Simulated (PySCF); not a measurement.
# C2H6B2ClN: core binding energies at several levels of theory

Aim: compute the core binding energies of C2H6B2ClN (`C=C(Cl)BBN`) at several levels, and see how far they spread and what each costs.

Computed with PySCF 2.14.0, with density-fitted response routines of our own, on a single molecule in the gas phase. Atoms are numbered from 0 throughout.

### Step 1. The starting structure

12 atoms, charge 0, multiplicity 1; geometry from: GFN2-xTB. The atoms were then displaced at random by about 0.01 Å, so the start is not that level's minimum.

Bonds of the start (Å): C0–C1 1.34, C1–Cl2 1.78, C1–B3 1.51, B3–B4 1.67, B4–N5 1.40, C0–H6 1.09, C0–H7 1.05, B3–H8 1.18, B4–H9 1.19, N5–H10 1.00, N5–H11 1.01.

### Step 2. Optimising the geometry at PBE0-D3(BJ)/def2-SVP

Job settings and geometry (Å):

```
{"job": {"xc": "PBE0", "basis": "def2-SVP", "d3": "d3bj", "grid": 1, "shake": 0.01, "kind": "geom"}, "charge": 0, "multiplicity": 1}
C      2.104730    -0.061590    -1.070740
C      0.773340    -0.003250    -0.907910
Cl    -0.168470     1.396410    -1.477100
B     -0.398380    -0.749100    -0.318940
B     -0.887570    -0.534470     1.258780
N     -1.494690     0.637970     1.713260
H      2.658690     0.745220    -1.552690
H      2.650060    -0.887190    -0.730700
H     -1.023450    -1.424150    -1.053310
H     -0.703560    -1.362450     2.096300
H     -1.697080     1.415910     1.125660
H     -1.773930     0.798410     2.673090
```

Started as:

```sh
OMP_NUM_THREADS=1 python probes_run.py task.json out
```

The driver reads the jobs from task.json and runs them one after another.

The program printed:

```text
step   0  E = -643.80471391  max force = 0.037547
step   1  E = -643.80855528  max force = 0.009341
step   2  E = -643.80904373  max force = 0.004908
step   3  E = -643.80924968  max force = 0.003707
step   4  E = -643.80936866  max force = 0.002848
step   5  E = -643.80943275  max force = 0.002084
step   6  E = -643.80944588  max force = 0.000928
step   7  E = -643.80944905  max force = 0.000345
optimisation converged
```

Run time: 44 s. Hardware: 1 thread of Arm Neoverse V2, shared host; peak memory 0.49 GiB.

Step by step:

```tsv
step	energy from step 0 (eV)	largest force component (eV/Å)
0	0.0000	1.9307
1	-0.1045	0.4803
2	-0.1178	0.2524
3	-0.1234	0.1906
4	-0.1267	0.1465
5	-0.1284	0.1072
6	-0.1288	0.0477
7	-0.1288	0.0177
```

Close pairs (by a distance rule), those that changed most:

```tsv
bond	before (Å)	after (Å)	change (Å)
C0–H7	1.046	1.093	+0.047
C1–B3	1.509	1.552	+0.043
B3–H8	1.177	1.213	+0.036
B3–B4	1.666	1.692	+0.026
B4–H9	1.192	1.218	+0.026
N5–H10	0.996	1.013	+0.017
C0–C1	1.343	1.327	-0.016
C1–Cl2	1.780	1.789	+0.008
```

The next job starts from the end point, and lists it.

```tsv
at the end point	value
point group (found at 0.08 Å tolerance)	C1
rotational constants (GHz, main isotopes)	4.123, 1.915, 1.493
dipole moment (D)	1.53
```

### Step 3. X-ray photoelectron lines: SCAN, X2C

Job settings and geometry (Å):

```
{"job": {"kind": "xps"}, "charge": 0, "multiplicity": 1}
C      1.988433    -0.057273    -1.265790
C      0.693343    -0.015667    -0.980963
Cl    -0.313456     1.387074    -1.448837
B     -0.476505    -0.757876    -0.281798
B     -0.789826    -0.497834     1.360086
N     -1.336857     0.676994     1.863073
H      2.497785     0.745525    -1.803230
H      2.570858    -0.928750    -0.955202
H     -1.154648    -1.478148    -0.983360
H     -0.515340    -1.375812     2.157887
H     -1.576512     1.464749     1.273481
H     -1.516446     0.833516     2.846426
```

Method: delta-SCF UKS SCAN, pcX-2 on the ionised atom, pcseg-1 elsewhere, spin-free X2C.

The program printed:

```text
ground state, core basis on atom 0 (C), 149 functions
  cycle   1  E = -645.65121410  |g| = 4.67e-01
  cycle   2  E = -645.61432942  |g| = 6.09e-01
  cycle   3  E = -645.70282340  |g| = 1.28e-01
  cycle   4  E = -645.70742969  |g| = 4.01e-02
  cycle   5  E = -645.70777674  |g| = 2.26e-02
  cycle   6  E = -645.70790392  |g| = 3.51e-03
  cycle   7  E = -645.70790929  |g| = 1.46e-03
  cycle   8  E = -645.70790913  |g| = 6.98e-04
  cycle   9  E = -645.70790996  |g| = 1.29e-04
  E(ground) = -645.72122664 Eh
hole in C 1s of atom 0
  cycle   1  E = -634.45683390  |g| = 1.51e+00
  cycle   2  E = -633.19189525  |g| = 2.02e+00
  cycle   3  E = -634.86866347  |g| = 5.30e-01
  cycle   4  E = -634.95898889  |g| = 3.96e-01
  cycle   5  E = -635.03790265  |g| = 1.08e-01
  cycle   6  E = -635.04251784  |g| = 3.70e-02
  cycle   7  E = -635.04338235  |g| = 1.28e-02
  cycle   8  E = -635.04347719  |g| = 6.93e-03
  cycle   9  E = -635.04350834  |g| = 2.51e-03
  cycle  10  E = -635.04351333  |g| = 1.79e-03
  cycle  11  E = -635.04351743  |g| = 5.49e-04
  cycle  12  E = -635.04351718  |g| = 2.08e-04
  E(ion) = -635.05575455 Eh   <S^2> = 0.7793   hole on atom = 1.000   binding energy = 290.222 eV
ground state, core basis on atom 1 (C), 149 functions
  cycle   1  E = -645.70938342  |g| = 6.13e-02
  cycle   2  E = -645.70891984  |g| = 4.85e-02
  cycle   3  E = -645.70902798  |g| = 4.40e-02
  cycle   4  E = -645.70955246  |g| = 6.80e-03
  cycle   5  E = -645.70956780  |g| = 1.56e-03
  cycle   6  E = -645.70956779  |g| = 2.22e-04
  E(ground) = -645.72311510 Eh
hole in C 1s of atom 1
  cycle   1  E = -634.40839372  |g| = 1.51e+00
  cycle   2  E = -630.00435317  |g| = 2.85e+00
  cycle   3  E = -634.11893494  |g| = 1.15e+00
  cycle   4  E = -634.90020555  |g| = 4.24e-01
  cycle   5  E = -634.94665991  |g| = 3.11e-01
  cycle   6  E = -634.99306749  |g| = 7.12e-02
  cycle   7  E = -634.99552409  |g| = 3.48e-02
  cycle   8  E = -634.99633642  |g| = 1.36e-02
  cycle   9  E = -634.99653955  |g| = 8.64e-03
  cycle  10  E = -634.99666203  |g| = 6.95e-03
  cycle  11  E = -634.99679596  |g| = 3.73e-03
  cycle  12  E = -634.99683044  |g| = 1.43e-03
  cycle  13  E = -634.99683280  |g| = 7.65e-04
  cycle  14  E = -634.99683434  |g| = 2.36e-04
  E(ion) = -635.00616762 Eh   <S^2> = 0.8489   hole on atom = 1.000   binding energy = 291.623 eV
ground state, core basis on atom 2 (Cl), 160 functions
  cycle   1  E = -645.89231862  |g| = 4.86e-01
  cycle   2  E = -645.89224253  |g| = 5.68e-02
  cycle   3  E = -645.89108375  |g| = 7.94e-02
  cycle   4  E = -645.89250733  |g| = 2.40e-02
  cycle   5  E = -645.89266015  |g| = 4.64e-03
  cycle   6  E = -645.89266548  |g| = 1.12e-03
  cycle   7  E = -645.89266791  |g| = 2.12e-04
  E(ground) = -645.89098060 Eh
hole in Cl 1s of atom 2
  cycle   1  E = -540.67266875  |g| = 5.47e+00
  cycle   2  E = -539.96457260  |g| = 2.49e+00
  cycle   3  E = -534.95588162  |g| = 2.67e+00
  cycle   4  E = -541.85237444  |g| = 3.70e-01
  cycle   5  E = -541.77082102  |g| = 5.45e-01
  cycle   6  E = -541.92326553  |g| = 9.46e-02
  cycle   7  E = -541.92737565  |g| = 4.32e-02
  cycle   8  E = -541.92843291  |g| = 1.12e-02
  cycle   9  E = -541.92848554  |g| = 5.86e-03
  cycle  10  E = -541.92850196  |g| = 2.30e-03
  cycle  11  E = -541.92850316  |g| = 6.87e-04
  cycle  12  E = -541.92850415  |g| = 2.21e-04
  E(ion) = -541.93484945 Eh   <S^2> = 0.7526   hole on atom = 1.000   binding energy = 2828.790 eV
hole in Cl 2p of atom 2
  cycle   1  E = -637.80915017  |g| = 1.71e+00
  cycle   2  E = -636.66380662  |g| = 1.72e+00
  cycle   3  E = -637.84135022  |g| = 8.24e-01
  cycle   4  E = -638.24731375  |g| = 2.49e-01
  cycle   5  E = -638.25436340  |g| = 2.34e-01
  cycle   6  E = -638.28459321  |g| = 4.29e-02
  cycle   7  E = -638.28554367  |g| = 1.64e-02
  cycle   8  E = -638.28567866  |g| = 6.00e-03
  cycle   9  E = -638.28569328  |g| = 2.27e-03
  cycle  10  E = -638.28569566  |g| = 8.17e-04
  cycle  11  E = -638.28569704  |g| = 2.29e-04
  E(ion) = -638.29208641 Eh   <S^2> = 0.7522   hole on atom = 1.001   binding energy = 206.776 eV
  2p3/2 = 206.183 eV   2p1/2 = 207.838 eV
ground state, core basis on atom 3 (B), 149 functions
  cycle   1  E = -645.69808303  |g| = 4.93e-02
  cycle   2  E = -645.69791554  |g| = 3.37e-02
  cycle   3  E = -645.69810417  |g| = 2.41e-02
  cycle   4  E = -645.69826079  |g| = 9.03e-03
  cycle   5  E = -645.69828215  |g| = 1.66e-03
  cycle   6  E = -645.69828312  |g| = 4.11e-04
  E(ground) = -645.71259689 Eh
hole in B 1s of atom 3
  cycle   1  E = -638.08856342  |g| = 1.16e+00
  cycle   2  E = -636.25435965  |g| = 2.01e+00
  cycle   3  E = -638.32196884  |g| = 5.27e-01
  cycle   4  E = -638.45175396  |g| = 3.12e-01
  cycle   5  E = -638.49955184  |g| = 1.23e-01
  cycle   6  E = -638.50728061  |g| = 3.14e-02
  cycle   7  E = -638.50778907  |g| = 1.55e-02
  cycle   8  E = -638.50793545  |g| = 1.08e-02
  cycle   9  E = -638.50803388  |g| = 5.05e-03
  cycle  10  E = -638.50806812  |g| = 2.47e-03
  cycle  11  E = -638.50809042  |g| = 1.47e-03
  cycle  12  E = -638.50809734  |g| = 1.15e-03
  cycle  13  E = -638.50810477  |g| = 1.09e-03
  cycle  14  E = -638.50810971  |g| = 9.61e-04
  cycle  15  E = -638.50811815  |g| = 8.06e-04
  cycle  16  E = -638.50812137  |g| = 7.26e-04
  cycle  17  E = -638.50812661  |g| = 4.07e-04
  E(ion) = -638.52220216 Eh   <S^2> = 0.8209   hole on atom = 1.000   binding energy = 195.661 eV
ground state, core basis on atom 4 (B), 149 functions
  cycle   1  E = -645.69979993  |g| = 4.97e-02
  cycle   2  E = -645.69975255  |g| = 2.80e-02
  cycle   3  E = -645.69987692  |g| = 1.84e-02
  cycle   4  E = -645.69995495  |g| = 6.32e-03
  cycle   5  E = -645.69996429  |g| = 7.11e-04
  cycle   6  E = -645.69996414  |g| = 3.94e-04
  E(ground) = -645.71389462 Eh
hole in B 1s of atom 4
  cycle   1  E = -638.11404252  |g| = 1.17e+00
  cycle   2  E = -636.15547948  |g| = 1.89e+00
  cycle   3  E = -638.30506039  |g| = 5.71e-01
  cycle   4  E = -638.47760510  |g| = 3.09e-01
  cycle   5  E = -638.50729485  |g| = 1.95e-01
  cycle   6  E = -638.52590725  |g| = 4.60e-02
  cycle   7  E = -638.52721730  |g| = 1.42e-02
  cycle   8  E = -638.52735860  |g| = 1.31e-02
  cycle   9  E = -638.52749691  |g| = 7.26e-03
  cycle  10  E = -638.52759061  |g| = 4.24e-03
  cycle  11  E = -638.52765226  |g| = 2.53e-03
  cycle  12  E = -638.52767451  |g| = 1.40e-03
  cycle  13  E = -638.52767705  |g| = 1.07e-03
  cycle  14  E = -638.52767905  |g| = 6.24e-04
  cycle  15  E = -638.52768014  |g| = 4.44e-04
  E(ion) = -638.54128082 Eh   <S^2> = 0.8274   hole on atom = 1.000   binding energy = 195.177 eV
ground state, core basis on atom 5 (N), 149 functions
  cycle   1  E = -645.71895481  |g| = 7.20e-02
  cycle   2  E = -645.71895520  |g| = 8.59e-03
  cycle   3  E = -645.71893796  |g| = 1.14e-02
  cycle   4  E = -645.71897623  |g| = 2.98e-03
  cycle   5  E = -645.71897670  |g| = 3.59e-04
  E(ground) = -645.73010148 Eh
hole in N 1s of atom 5
  cycle   1  E = -630.12628159  |g| = 1.86e+00
  cycle   2  E = -627.86065068  |g| = 2.44e+00
  cycle   3  E = -630.49694598  |g| = 7.36e-01
  cycle   4  E = -630.74832194  |g| = 3.58e-01
  cycle   5  E = -630.81144286  |g| = 1.57e-01
  cycle   6  E = -630.82404337  |g| = 4.99e-02
  cycle   7  E = -630.82563981  |g| = 1.45e-02
  cycle   8  E = -630.82575822  |g| = 6.85e-03
  cycle   9  E = -630.82578288  |g| = 3.11e-03
  cycle  10  E = -630.82578822  |g| = 7.91e-04
  cycle  11  E = -630.82578974  |g| = 2.20e-04
  E(ion) = -630.83586403 Eh   <S^2> = 0.7641   hole on atom = 1.000   binding energy = 405.293 eV
```

Run time: 52 s. Hardware: 1 thread of Arm Neoverse V2, shared host; peak memory 0.54 GiB.

Binding energies by hole, beside the orbital energy of the ground state; the difference holds orbital relaxation and, for a density functional, its self-interaction error:

```tsv
hole	stands for	environment	ΔSCF (eV; 2p as the shell's mean)	−ε (eV)	⟨S²⟩
C1s on C0	C0	terminal =CH2 carbon	290.22	273.8	0.779
C1s on C1	C1	fully substituted alkene carbon	291.62	275.2	0.849
Cl1s on Cl2	Cl2	chlorine bonded to C	2828.79	2764.1	0.753
Cl2p on Cl2	Cl2	chlorine bonded to C	206.73	193.9	0.752
B1s on B3	B3	boron bonded to C, B, H	195.66	180.1	0.821
B1s on B4	B4	boron bonded to B, N, H	195.18	179.5	0.827
N1s on N5	N5	nitrogen bonded to B, 2 H	405.29	386.1	0.764
```

With the spin-orbit splitting: Cl2 2p3/2 206.18, 2p1/2 207.84 eV. The table gives each 2p level as the mean over the whole 2p shell (two parts 2p3/2, one part 2p1/2), which differs a little from the single hole in the log.

### Step 4. X-ray photoelectron lines: B3LYP, X2C

Same as in step 3 but for these lines:

```diff
@@ -1,2 +1,2 @@
-{"job": {"kind": "xps"}, "charge": 0, "multiplicity": 1}
+{"job": {"kind": "xps", "xc": "B3LYP"}, "charge": 0, "multiplicity": 1}
 C      1.988433    -0.057273    -1.265790
```

Level: delta-SCF UKS B3LYP, pcX-2 on the ionised atom, pcseg-1 elsewhere, spin-free X2C.

The program printed:

```text
ground state, core basis on atom 0 (C), 149 functions
  cycle   1  E = -645.74858988  |g| = 4.14e-01
  cycle   2  E = -645.73120935  |g| = 5.13e-01
  cycle   3  E = -645.78995034  |g| = 1.09e-01
  cycle   4  E = -645.79316877  |g| = 2.77e-02
  cycle   5  E = -645.79333709  |g| = 1.41e-02
  cycle   6  E = -645.79338706  |g| = 2.42e-03
  cycle   7  E = -645.79338789  |g| = 6.18e-04
  cycle   8  E = -645.79338754  |g| = 2.71e-04
  E(ground) = -645.79341465 Eh
hole in C 1s of atom 0
  cycle   1  E = -634.54409149  |g| = 1.51e+00
  cycle   2  E = -633.67443937  |g| = 1.90e+00
  cycle   3  E = -635.03583924  |g| = 3.89e-01
  cycle   4  E = -635.07942378  |g| = 2.79e-01
  cycle   5  E = -635.12002746  |g| = 6.89e-02
  cycle   6  E = -635.12213941  |g| = 1.61e-02
  cycle   7  E = -635.12230991  |g| = 4.94e-03
  cycle   8  E = -635.12232416  |g| = 2.98e-03
  cycle   9  E = -635.12233113  |g| = 9.80e-04
  cycle  10  E = -635.12233292  |g| = 7.14e-04
  cycle  11  E = -635.12233288  |g| = 1.37e-04
  E(ion) = -635.12231377 Eh   <S^2> = 0.7660   hole on atom = 1.000   binding energy = 290.375 eV
ground state, core basis on atom 1 (C), 149 functions
  cycle   1  E = -645.79469871  |g| = 4.50e-02
  cycle   2  E = -645.79445474  |g| = 3.75e-02
  cycle   3  E = -645.79465794  |g| = 2.46e-02
  cycle   4  E = -645.79480822  |g| = 3.25e-03
  cycle   5  E = -645.79481260  |g| = 4.82e-04
  E(ground) = -645.79472968 Eh
hole in C 1s of atom 1
  cycle   1  E = -634.49881248  |g| = 1.52e+00
  cycle   2  E = -631.43103507  |g| = 2.57e+00
  cycle   3  E = -634.70524802  |g| = 8.23e-01
  cycle   4  E = -635.02108658  |g| = 3.39e-01
  cycle   5  E = -635.06736070  |g| = 1.32e-01
  cycle   6  E = -635.07610046  |g| = 3.32e-02
  cycle   7  E = -635.07669951  |g| = 1.21e-02
  cycle   8  E = -635.07680636  |g| = 4.52e-03
  cycle   9  E = -635.07683532  |g| = 2.66e-03
  cycle  10  E = -635.07685175  |g| = 1.85e-03
  cycle  11  E = -635.07686302  |g| = 7.27e-04
  cycle  12  E = -635.07686311  |g| = 2.00e-04
  E(ion) = -635.07676475 Eh   <S^2> = 0.7838   hole on atom = 1.000   binding energy = 291.651 eV
ground state, core basis on atom 2 (Cl), 160 functions
  cycle   1  E = -645.97786431  |g| = 2.64e-01
  cycle   2  E = -645.97798574  |g| = 4.45e-02
  cycle   3  E = -645.97796203  |g| = 3.16e-02
  cycle   4  E = -645.97811933  |g| = 9.96e-03
  cycle   5  E = -645.97814529  |g| = 2.26e-03
  cycle   6  E = -645.97814560  |g| = 5.49e-04
  cycle   7  E = -645.97814586  |g| = 6.95e-05
  E(ground) = -645.97815854 Eh
hole in Cl 1s of atom 2
  cycle   1  E = -540.85046538  |g| = 5.52e+00
  cycle   2  E = -541.08976533  |g| = 2.27e+00
  cycle   3  E = -541.55645229  |g| = 1.05e+00
  cycle   4  E = -542.02101612  |g| = 3.95e-01
  cycle   5  E = -542.08147691  |g| = 2.34e-01
  cycle   6  E = -542.10926355  |g| = 2.87e-02
  cycle   7  E = -542.10964034  |g| = 1.41e-02
  cycle   8  E = -542.10974744  |g| = 2.21e-03
  cycle   9  E = -542.10975040  |g| = 6.85e-04
  cycle  10  E = -542.10975119  |g| = 2.04e-04
  E(ion) = -542.10980145 Eh   <S^2> = 0.7513   hole on atom = 1.000   binding energy = 2826.402 eV
hole in Cl 2p of atom 2
  cycle   1  E = -637.91676109  |g| = 1.66e+00
  cycle   2  E = -637.79511945  |g| = 1.35e+00
  cycle   3  E = -638.30726922  |g| = 3.83e-01
  cycle   4  E = -638.36650407  |g| = 2.12e-01
  cycle   5  E = -638.38819772  |g| = 6.47e-02
  cycle   6  E = -638.39037244  |g| = 1.10e-02
  cycle   7  E = -638.39044011  |g| = 2.79e-03
  cycle   8  E = -638.39044464  |g| = 1.03e-03
  cycle   9  E = -638.39044470  |g| = 4.08e-04
  E(ion) = -638.39048062 Eh   <S^2> = 0.7531   hole on atom = 1.001   binding energy = 206.471 eV
  2p3/2 = 205.780 eV   2p1/2 = 207.435 eV
ground state, core basis on atom 3 (B), 149 functions
  cycle   1  E = -645.78536313  |g| = 3.23e-02
  cycle   2  E = -645.78537224  |g| = 9.13e-03
  cycle   3  E = -645.78538214  |g| = 7.30e-03
  cycle   4  E = -645.78539573  |g| = 1.05e-03
  cycle   5  E = -645.78539718  |g| = 3.68e-04
  E(ground) = -645.78532622 Eh
hole in B 1s of atom 3
  cycle   1  E = -638.16287282  |g| = 1.16e+00
  cycle   2  E = -636.51225046  |g| = 1.92e+00
  cycle   3  E = -638.42132196  |g| = 5.00e-01
  cycle   4  E = -638.56300784  |g| = 2.02e-01
  cycle   5  E = -638.57897235  |g| = 1.05e-01
  cycle   6  E = -638.58382575  |g| = 3.04e-02
  cycle   7  E = -638.58435394  |g| = 7.57e-03
  cycle   8  E = -638.58439194  |g| = 3.94e-03
  cycle   9  E = -638.58440680  |g| = 1.67e-03
  cycle  10  E = -638.58441343  |g| = 8.15e-04
  cycle  11  E = -638.58441633  |g| = 4.65e-04
  E(ion) = -638.58432514 Eh   <S^2> = 0.7692   hole on atom = 1.000   binding energy = 195.949 eV
ground state, core basis on atom 4 (B), 149 functions
  cycle   1  E = -645.78734956  |g| = 3.21e-02
  cycle   2  E = -645.78735799  |g| = 8.58e-03
  cycle   3  E = -645.78734690  |g| = 1.09e-02
  cycle   4  E = -645.78737470  |g| = 1.73e-03
  cycle   5  E = -645.78737621  |g| = 3.76e-04
  E(ground) = -645.78719653 Eh
hole in B 1s of atom 4
  cycle   1  E = -638.18748495  |g| = 1.17e+00
  cycle   2  E = -636.40817819  |g| = 1.81e+00
  cycle   3  E = -638.41011941  |g| = 5.49e-01
  cycle   4  E = -638.57067834  |g| = 2.58e-01
  cycle   5  E = -638.59376232  |g| = 1.52e-01
  cycle   6  E = -638.60418236  |g| = 3.75e-02
  cycle   7  E = -638.60493925  |g| = 8.60e-03
  cycle   8  E = -638.60503434  |g| = 7.17e-03
  cycle   9  E = -638.60108402  |g| = 1.65e-01
  cycle  10  E = -638.59856710  |g| = 1.92e-01
  cycle  11  E = -638.60196655  |g| = 1.53e-01
  cycle  12  E = -638.59437636  |g| = 2.29e-01
  cycle  13  E = -638.60358980  |g| = 1.26e-01
  cycle  14  E = -638.60448952  |g| = 1.07e-01
  cycle  15  E = -638.59858572  |g| = 1.91e-01
  cycle  16  E = -638.59951286  |g| = 1.81e-01
  cycle  17  E = -638.58691781  |g| = 2.82e-01
  cycle  18  E = -638.59748739  |g| = 1.99e-01
  cycle  19  E = -638.60680229  |g| = 4.75e-02
  cycle  20  E = -638.60542693  |g| = 1.59e-02
  cycle  21  E = -638.60489455  |g| = 2.50e-02
  cycle  22  E = -638.60519455  |g| = 1.12e-02
  cycle  23  E = -638.60510349  |g| = 9.74e-03
  cycle  24  E = -638.60502716  |g| = 9.63e-03
  cycle  25  E = -638.60152371  |g| = 1.60e-01
  cycle  26  E = -638.60510143  |g| = 3.30e-03
  cycle  27  E = -638.60530053  |g| = 9.18e-03
  cycle  28  E = -638.60501885  |g| = 5.78e-03
  cycle  29  E = -638.60507072  |g| = 1.31e-03
  cycle  30  E = -638.60502604  |g| = 3.20e-03
  cycle  31  E = -638.60509234  |g| = 2.25e-03
  cycle  32  E = -638.60502748  |g| = 2.30e-03
  cycle  33  E = -638.60562370  |g| = 3.77e-02
  cycle  34  E = -638.60565068  |g| = 3.83e-02
  cycle  35  E = -638.60531750  |g| = 1.37e-02
  cycle  36  E = -638.60505727  |g| = 1.23e-03
  cycle  37  E = -638.60503030  |g| = 2.22e-03
  cycle  38  E = -638.60502903  |g| = 4.43e-04
  E(ion) = -638.60486131 Eh   <S^2> = 0.7715   hole on atom = 1.000   binding energy = 195.441 eV
ground state, core basis on atom 5 (N), 149 functions
  cycle   1  E = -645.80304712  |g| = 5.34e-02
  cycle   2  E = -645.80298469  |g| = 2.45e-02
  cycle   3  E = -645.80298383  |g| = 2.49e-02
  cycle   4  E = -645.80310720  |g| = 1.92e-03
  cycle   5  E = -645.80310818  |g| = 2.11e-04
  E(ground) = -645.80315156 Eh
hole in N 1s of atom 5
  cycle   1  E = -630.21978098  |g| = 1.87e+00
  cycle   2  E = -629.38279987  |g| = 2.11e+00
  cycle   3  E = -630.83718327  |g| = 3.86e-01
  cycle   4  E = -630.88798535  |g| = 2.02e-01
  cycle   5  E = -630.90979027  |g| = 6.07e-02
  cycle   6  E = -630.91150819  |g| = 1.80e-02
  cycle   7  E = -630.91167155  |g| = 6.62e-03
  cycle   8  E = -630.91169043  |g| = 3.36e-03
  cycle   9  E = -630.91169836  |g| = 9.93e-04
  cycle  10  E = -630.91169936  |g| = 3.60e-04
  E(ion) = -630.91176385 Eh   <S^2> = 0.7583   hole on atom = 1.000   binding energy = 405.215 eV
```

Run time: 65 s. Hardware: 1 thread of Arm Neoverse V2, shared host; peak memory 0.6 GiB.

The holes in one table. −ε is the ground-state orbital energy:

```tsv
hole	stands for	environment	ΔSCF (eV; 2p as the shell's mean)	−ε (eV)	⟨S²⟩
C1s on C0	C0	terminal =CH2 carbon	290.38	277.2	0.766
C1s on C1	C1	fully substituted alkene carbon	291.65	278.5	0.784
Cl1s on Cl2	Cl2	chlorine bonded to C	2826.40	2772.5	0.751
Cl2p on Cl2	Cl2	chlorine bonded to C	206.33	196.7	0.753
B1s on B3	B3	boron bonded to C, B, H	195.95	183.7	0.769
B1s on B4	B4	boron bonded to B, N, H	195.44	183.1	0.771
N1s on N5	N5	nitrogen bonded to B, 2 H	405.22	389.9	0.758
```

With the spin-orbit splitting: Cl2 2p3/2 205.78, 2p1/2 207.44 eV. The table gives each 2p level as the mean over the whole 2p shell (two parts 2p3/2, one part 2p1/2), which differs a little from the single hole in the log.

[end of part 1 of 4]
